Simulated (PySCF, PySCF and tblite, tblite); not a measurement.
# 2-hydroxy-1-fluorobenzene (C6H5FO): conformers and averaged spectra, part 2 of 2

PySCF and tblite. Atoms count from 0. Earlier steps stand in the parts before.

## Step 10: Couplings, conformer 2: B3LYP/pcJ-1+pcSseg-1

Job settings and geometry (Å):

```
{"job": {"xc": "B3LYP", "basis": {"default": "pcSseg-1", "H": "pcJ-1", "F": "pcJ-1"}, "nuclei": ["H", "F", "P", "Si", "B"], "kind": "j"}, "charge": 0, "multiplicity": 1}
O      2.425923     0.540793    -0.038827
C      1.116144     0.229624    -0.029156
C      0.593652    -0.942572     0.519761
C     -0.778578    -1.194892     0.493550
C     -1.648866    -0.274767    -0.082819
C     -1.139097     0.901584    -0.636485
C      0.223754     1.144563    -0.608346
F      0.715926     2.261799    -1.136633
H      2.920643    -0.169040     0.383438
H      1.278702    -1.665642     0.973503
H     -1.162431    -2.119723     0.929279
H     -2.723361    -0.465646    -0.105742
H     -1.788032     1.648266    -1.098524
```

What it wrote:

```text
coarse grid: 11792 points
cycle   1  E = -406.4998989982  dE =  1.423e+00  |g| = 7.665e-01  |ddm| = 3.526e+00
cycle   2  E = -406.3794307090  dE =  1.205e-01  |g| = 1.133e+00  |ddm| = 1.724e+00
cycle   3  E = -406.6039585657  dE = -2.245e-01  |g| = 1.322e-01  |ddm| = 1.061e+00
cycle   4  E = -406.6078119760  dE = -3.853e-03  |g| = 4.016e-02  |ddm| = 1.428e-01
cycle   5  E = -406.6081764554  dE = -3.645e-04  |g| = 1.308e-02  |ddm| = 4.445e-02
cycle   6  E = -406.6082115446  dE = -3.509e-05  |g| = 5.893e-03  |ddm| = 1.673e-02
cycle   7  E = -406.6082203072  dE = -8.763e-06  |g| = 1.258e-03  |ddm| = 6.175e-03
final grid: 116920 points
cycle   8  E = -406.6824135262  dE = -6.296e-05  |g| = 6.333e-03  |ddm| = 2.800e-02
cycle   9  E = -406.6824011327  dE =  1.239e-05  |g| = 9.963e-03  |ddm| = 1.291e-02
cycle  10  E = -406.6824220951  dE = -2.096e-05  |g| = 1.264e-03  |ddm| = 9.233e-03
cycle  11  E = -406.6824224368  dE = -3.417e-07  |g| = 3.123e-04  |ddm| = 1.469e-03
cycle  12  E = -406.6824224516  dE = -1.477e-08  |g| = 1.903e-04  |ddm| = 4.163e-04
cycle  13  E = -406.6824224600  dE = -8.400e-09  |g| = 2.099e-05  |ddm| = 1.704e-04
cycle  14  E = -406.6824224601  dE = -8.947e-11  |g| = 9.119e-06  |ddm| = 2.278e-05
converged SCF energy = -406.6824224601

Indirect spin-spin couplings (Hz)
  i      j    bonds     total        FC       PSO       DSO        SD
  7 F    8 H    4     -1.008     0.294     1.460    -2.374    -0.388
  7 F    9 H    4      8.406     8.587     1.505    -1.512    -0.174
  7 F   10 H    5     -1.644    -0.774     0.729    -1.418    -0.181
  7 F   11 H    4      3.580     4.024     1.063    -1.357    -0.149
  7 F   12 H    3     11.350    14.939    -2.768    -0.005    -0.815
  8 H    9 H    4      0.295    -0.057    -2.052     2.404         -
  8 H   12 H    5      0.608     0.907     1.549    -1.848         -
  9 H   10 H    3      8.739     8.949     0.076    -0.286         -
  9 H   11 H    4      0.989     1.300     1.472    -1.782         -
 10 H   11 H    3      8.410     8.651     0.203    -0.445         -
 10 H   12 H    4      1.001     1.315     1.489    -1.804         -
 11 H   12 H    3      8.994     9.206     0.173    -0.386         -
```

Wall time 26 s (1 thread of Arm Neoverse V1, shared host); peak memory 0.94 GiB.

This run: HOMO -6.42 eV, LUMO -0.52 eV; dipole 2.64 D.

## Step 11: Excited states, conformer 1: PBE0/def2-SVPD in chloroform

Job settings and geometry (Å):

```
{"job": {"xc": "PBE0", "basis": "def2-SVPD", "nstates": 8, "ntriplets": 0, "solvent": "chloroform", "kind": "uv"}, "charge": 0, "multiplicity": 1}
O      2.422493    -0.535176     0.178221
C      1.099769    -0.295537     0.126033
C      0.182327    -1.249371     0.566403
C     -1.185123    -0.983935     0.508234
C     -1.655704     0.231365     0.012479
C     -0.748033     1.193556    -0.432897
C      0.605003     0.915943    -0.369560
F      1.515796     1.812398    -0.788059
H      2.881381     0.240999    -0.167752
H      0.565692    -2.195730     0.952532
H     -1.891316    -1.740460     0.857165
H     -2.727100     0.435353    -0.030127
H     -1.071613     2.157943    -0.829239
```

What it wrote:

```text
coarse grid: 11792 points
cycle   1  E = -405.8514133093  dE =  1.403e+00  |g| = 6.394e-01  |ddm| = 9.588e+00
cycle   2  E = -405.7719782681  dE =  7.944e-02  |g| = 9.078e-01  |ddm| = 2.556e+00
cycle   3  E = -405.9299262831  dE = -1.579e-01  |g| = 9.152e-02  |ddm| = 1.492e+00
cycle   4  E = -405.9317773524  dE = -1.851e-03  |g| = 3.023e-02  |ddm| = 3.122e-01
cycle   5  E = -405.9319971009  dE = -2.197e-04  |g| = 7.068e-03  |ddm| = 9.879e-02
cycle   6  E = -405.9320069595  dE = -9.859e-06  |g| = 2.972e-03  |ddm| = 2.215e-02
final grid: 116920 points
cycle   7  E = -405.9942435326  dE = -2.397e-05  |g| = 8.980e-03  |ddm| = 1.586e-01
cycle   8  E = -405.9942201912  dE =  2.334e-05  |g| = 1.390e-02  |ddm| = 4.163e-02
cycle   9  E = -405.9942615103  dE = -4.132e-05  |g| = 8.373e-04  |ddm| = 2.327e-02
cycle  10  E = -405.9942616716  dE = -1.613e-07  |g| = 2.118e-04  |ddm| = 2.478e-03
cycle  11  E = -405.9942616814  dE = -9.806e-09  |g| = 7.922e-05  |ddm| = 7.278e-04
cycle  12  E = -405.9942616829  dE = -1.482e-09  |g| = 2.376e-05  |ddm| = 2.029e-04
cycle  13  E = -405.9942616830  dE = -1.274e-10  |g| = 6.341e-06  |ddm| = 6.822e-05
converged SCF energy = -405.9942616830

Static polarisability (au): isotropic 91.666, principal 54.329 105.116 115.553

Singlet excitations
state   eV       nm        f      main configurations
  1   5.1942    238.7   0.04591   H->L 0.78, H-1->L+1 0.19
  2   5.9500    208.4   0.06167   H->L+1 0.68, H-1->L 0.28
  3   6.1017    203.2   0.00023   H->L+2 0.98
  4   6.7198    184.5   0.63552   H-1->L 0.60, H->L+1 0.28
  5   6.7796    182.9   0.00731   H->L+3 0.99
  6   6.8611    180.7   0.63134   H-1->L+1 0.70, H->L 0.16, H-1->L 0.09
  7   6.9449    178.5   0.00145   H-1->L+2 0.97
  8   7.3868    167.8   0.00337   H->L+4 0.83, H-1->L+3 0.15
```

Run time: 38 s. Hardware: 1 thread of Arm Neoverse V1, shared host; peak memory 0.92 GiB.

Key values: HOMO -6.74 eV, LUMO -0.42 eV; dipole 0.96 D; S1 5.19 eV.

## Step 12: Excited states, conformer 2: PBE0/def2-SVPD in chloroform

Job settings and geometry (Å):

```
{"job": {"xc": "PBE0", "basis": "def2-SVPD", "nstates": 8, "ntriplets": 0, "solvent": "chloroform", "kind": "uv"}, "charge": 0, "multiplicity": 1}
O      2.425923     0.540793    -0.038827
C      1.116144     0.229624    -0.029156
C      0.593652    -0.942572     0.519761
C     -0.778578    -1.194892     0.493550
C     -1.648866    -0.274767    -0.082819
C     -1.139097     0.901584    -0.636485
C      0.223754     1.144563    -0.608346
F      0.715926     2.261799    -1.136633
H      2.920643    -0.169040     0.383438
H      1.278702    -1.665642     0.973503
H     -1.162431    -2.119723     0.929279
H     -2.723361    -0.465646    -0.105742
H     -1.788032     1.648266    -1.098524
```

What it wrote:

```text
coarse grid: 11792 points
cycle   1  E = -405.8508142834  dE =  1.408e+00  |g| = 6.361e-01  |ddm| = 8.940e+00
cycle   2  E = -405.7820444782  dE =  6.877e-02  |g| = 8.813e-01  |ddm| = 2.713e+00
cycle   3  E = -405.9286127533  dE = -1.466e-01  |g| = 9.029e-02  |ddm| = 1.429e+00
cycle   4  E = -405.9303791755  dE = -1.766e-03  |g| = 2.896e-02  |ddm| = 2.843e-01
cycle   5  E = -405.9305863103  dE = -2.071e-04  |g| = 5.996e-03  |ddm| = 9.297e-02
cycle   6  E = -405.9305930074  dE = -6.697e-06  |g| = 2.691e-03  |ddm| = 1.954e-02
final grid: 116920 points
cycle   7  E = -405.9924439247  dE = -2.461e-05  |g| = 8.093e-03  |ddm| = 1.561e-01
cycle   8  E = -405.9924280599  dE =  1.586e-05  |g| = 1.216e-02  |ddm| = 3.841e-02
cycle   9  E = -405.9924582543  dE = -3.019e-05  |g| = 8.469e-04  |ddm| = 2.139e-02
cycle  10  E = -405.9924584073  dE = -1.530e-07  |g| = 1.721e-04  |ddm| = 1.931e-03
cycle  11  E = -405.9924584132  dE = -5.864e-09  |g| = 6.810e-05  |ddm| = 6.297e-04
cycle  12  E = -405.9924584142  dE = -1.021e-09  |g| = 2.468e-05  |ddm| = 1.858e-04
cycle  13  E = -405.9924584144  dE = -1.415e-10  |g| = 5.785e-06  |ddm| = 6.563e-05
converged SCF energy = -405.9924584144

Static polarisability (au): isotropic 92.104, principal 54.454 105.945 115.914

Singlet excitations
state   eV       nm        f      main configurations
  1   5.1705    239.8   0.04775   H->L 0.79, H-1->L+1 0.19
  2   5.9348    208.9   0.05269   H->L+1 0.67, H-1->L 0.30
  3   6.1821    200.6   0.00004   H->L+2 0.97
  4   6.6920    185.3   0.63996   H-1->L 0.60, H->L+1 0.29
  5   6.7223    184.4   0.01030   H->L+3 0.97
  6   6.8199    181.8   0.62865   H-1->L+1 0.71, H->L 0.16
  7   6.9565    178.2   0.00053   H->L+4 0.54, H-1->L+2 0.42
  8   7.0815    175.1   0.00007   H-1->L+2 0.54, H->L+4 0.43
```

Run time: 31 s. Hardware: 1 thread of Arm Neoverse V1, shared host; peak memory 0.92 GiB.

This run: HOMO -6.70 eV, LUMO -0.40 eV; dipole 3.23 D; S1 5.17 eV.

## Step 13: The ensemble: properties at PBE0/pcSseg-1 in chloroform

Job settings and geometry (Å):

```
{"job": {"study": "conf", "smiles": "Oc1ccccc1F", "search": {"seed": 3883, "n_embed": 90, "ff_keep": 14, "window": 3.0, "nmax": 8, "temps": [180, 230, 298.15, 330, 400], "t_ref": 298.15, "order": 0.002, "geom": true}, "level": {"nmr": {"xc": "PBE0", "basis": "pcSseg-1", "solvent": "chloroform"}, "sp": {"xc": "PBE0", "basis": "def2-TZVP", "solvent": "chloroform"}, "j": {"xc": "B3LYP", "basis": {"default": "pcSseg-1", "H": "pcJ-1", "F": "pcJ-1"}, "nuclei": ["H", "F", "P", "Si", "B"], "top": 4}, "uv": {"xc": "PBE0", "basis": "def2-SVPD", "nstates": 8, "ntriplets": 0, "top": 4, "solvent": "chloroform"}}, "kind": "conf"}, "charge": 0, "multiplicity": 1}
O      2.422493    -0.535176     0.178221
C      1.099769    -0.295537     0.126033
C      0.182327    -1.249371     0.566403
C     -1.185123    -0.983935     0.508234
C     -1.655704     0.231365     0.012479
C     -0.748033     1.193556    -0.432897
C      0.605003     0.915943    -0.369560
F      1.515796     1.812398    -0.788059
H      2.881381     0.240999    -0.167752
H      0.565692    -2.195730     0.952532
H     -1.891316    -1.740460     0.857165
H     -2.727100     0.435353    -0.030127
H     -1.071613     2.157943    -0.829239
```

What it wrote:

```text
conformer  sym    E(xTB)   E(DFT)   G(298.15 K)  weight  dipole/D
    1     Cs      0.000    0.000    0.000   0.8500    0.811
    2     Cs      2.453    1.108    1.028   0.1500    3.104

mean shielding (ppm) by class
class atoms           180 K      230 K   298.15 K      330 K      400 K
  0 O  0            238.199    237.873    237.437    237.253    236.902
  1 C  1             33.869     33.868     33.865     33.864     33.862
  2 C  2             63.623     63.645     63.675     63.688     63.712
  3 C  3             53.562     53.605     53.663     53.687     53.734
  4 C  4             59.976     59.948     59.911     59.895     59.865
  5 C  5             63.865     63.783     63.672     63.625     63.536
  6 C  6             27.615     27.595     27.567     27.556     27.534
  7 F  7            335.109    334.556    333.815    333.503    332.908
  8 H  8              26.04     26.072     26.114     26.131     26.165
  9 H  9             24.014     24.025     24.039     24.045     24.057
 10 H  10            23.914     23.918     23.925     23.927     23.932
 11 H  11            24.188     24.188     24.187     24.187     24.186
 12 H  12            23.886     23.888     23.891     23.892     23.894
```

The search (ETKDG and KDG, MMFF94s, GFN2-xTB) embedded 90 structures, kept 2 distinct ones after the force field and 2 after xTB; 2 were carried on (window 3.0 kcal/mol at the search's own energies). Energies: PBE0/def2-TZVP in chloroform with D3(BJ).

The conformers at 298 K:

```csv
no.,group,mirror pair,ΔE xTB,ΔE DFT,ΔG,weight (%),μ (D),H8–O0–C1–C2 (°),"A, B, C (GHz)"
1,Cs,no,0.00,0.00,0.00,85.0,0.81,-180,"3.37, 2.23, 1.34"
2,Cs,no,2.45,1.11,1.03,15.0,3.10,0,"3.31, 2.25, 1.34"
```

Energies in kcal/mol. ΔG holds xTB vibrations and rotation, symmetry numbers and mirror pairs.

Weights (%) by temperature:

```csv
no.,180 K,230 K,298 K,330 K,400 K
1,94.9,90.7,85.0,82.6,78.0
2,5.1,9.3,15.0,17.4,22.0
```

How the weights hang on the way they are made:

```csv
scheme,1,2,mean μ (D)
DFT free energy,85,15,1.16
"DFT energy, symmetry counted",87,13,1.12
DFT energy alone,87,13,1.12
"xTB energy, symmetry counted",98,2,0.85
xTB free energy,98,2,0.85
lowest conformer only,100,0,0.81
equal weights,50,50,1.96
```

Shifts against references run at the same level (¹⁷O H2O 341.0, ¹³C TMS 185.2, ¹H TMS 31.25, ¹⁹F CFCl3 179.6 ppm of shielding), by class of atoms, at 298 K:

```csv
atoms,environment,no. 1,no. 2,average,measured
C6,aromatic carbon bearing fluorine,157.5,158.0,157.6,–
C1,aromatic carbon bearing oxygen,151.3,151.3,151.3,–
C3,aromatic CH,131.7,130.6,131.5,–
C4,aromatic CH,125.2,125.8,125.3,–
C5,aromatic CH,121.2,123.1,121.5,–
C2,aromatic CH,121.6,121.0,121.5,–
H12,hydrogen on an aromatic CH,7.36,7.32,7.36,–
H10,hydrogen on an aromatic CH,7.34,7.23,7.32,–
H9,hydrogen on an aromatic CH,7.25,6.99,7.21,–
H11,hydrogen on an aromatic CH,7.06,7.07,7.06,–
H8,hydrogen on a phenol-type oxygen,5.24,4.50,5.13,–
O0,phenol-type oxygen,102.4,110.1,103.5,–
F7,aryl fluorine,-156.1,-143.1,-154.2,-141.6
```

Measured: G. Saielli, R. Bini, A. Bagno, Computational 19F NMR. 2. Organic compounds, RSC Adv. 2014, ESI (exp. from Berger-Braun-Kalinowski 1994 and Everett 1995).

Couplings (Hz, B3LYP/pcJ-1+pcSseg-1; one pair named for each class, the eight largest averages at most for each number of bonds), from conformers that hold 100 % of the weight:

```csv
pair,bonds,no. 1,no. 2,average
F7–H12,3,11.0,11.3,11.1
H11–H12,3,9.1,9.0,9.1
H9–H10,3,9.1,8.7,9.0
H10–H11,3,8.3,8.4,8.4
F7–H9,4,8.8,8.4,8.7
F7–H8,4,-7.0,-1.0,-6.1
F7–H11,4,4.5,3.6,4.3
H9–H11,4,1.1,1.0,1.1
H10–H12,4,1.0,1.0,1.0
```

Effective distances for nuclear Overhauser effects, ⟨r⁻⁶⟩^(−1/6) as a mean over all pairs of two classes, so longer than the nearest pair where a class holds remote atoms (Å): H10···H11 2.49; H9···H10 2.50; H11···H12 2.52; H8···H9 2.97.

Lowest and brightest singlet by conformer (PBE0/def2-SVPD in chloroform): no. 1 5.19 and 6.72 eV; no. 2 5.17 and 6.69 eV.

## Step 14: What came out

This closing draws on all 2 parts.

| quantity | value |
| --- | --- |
| conformers | 2; the first in weight is no. 1 (Cs), 85 % at 298 K |
| root-mean-square dipole | 1.42 D |
| averaged ¹³C shifts (PBE0/pcSseg-1 in chloroform) | 157.6, 151.3, 131.5, 125.3, 121.5, 121.5 ppm |
| averaged ¹H shifts (PBE0/pcSseg-1 in chloroform) | 7.36, 7.32, 7.21, 7.06, 5.13 ppm |
| averaged ¹⁹F shifts (PBE0/pcSseg-1 in chloroform) | -154.2 ppm |

What this shows: At 298 K conformer 1 holds 85 % of the ensemble (95 % at 180 K, 78 % at 400 K). Among conformers over 5 %, H8 differs by 0.74 ppm, while the average moves by 0.12 ppm from 180 to 400 K. Against 1 measured ¹⁹F shift the average misses by 12.6 ppm, the leading conformer alone by 14.5 ppm. Vibration is missing from the shifts, so part of that gap is not the functional's. Protons on O, N, S or Se exchange and bind to solvent, so their values hold for the lone molecule only.
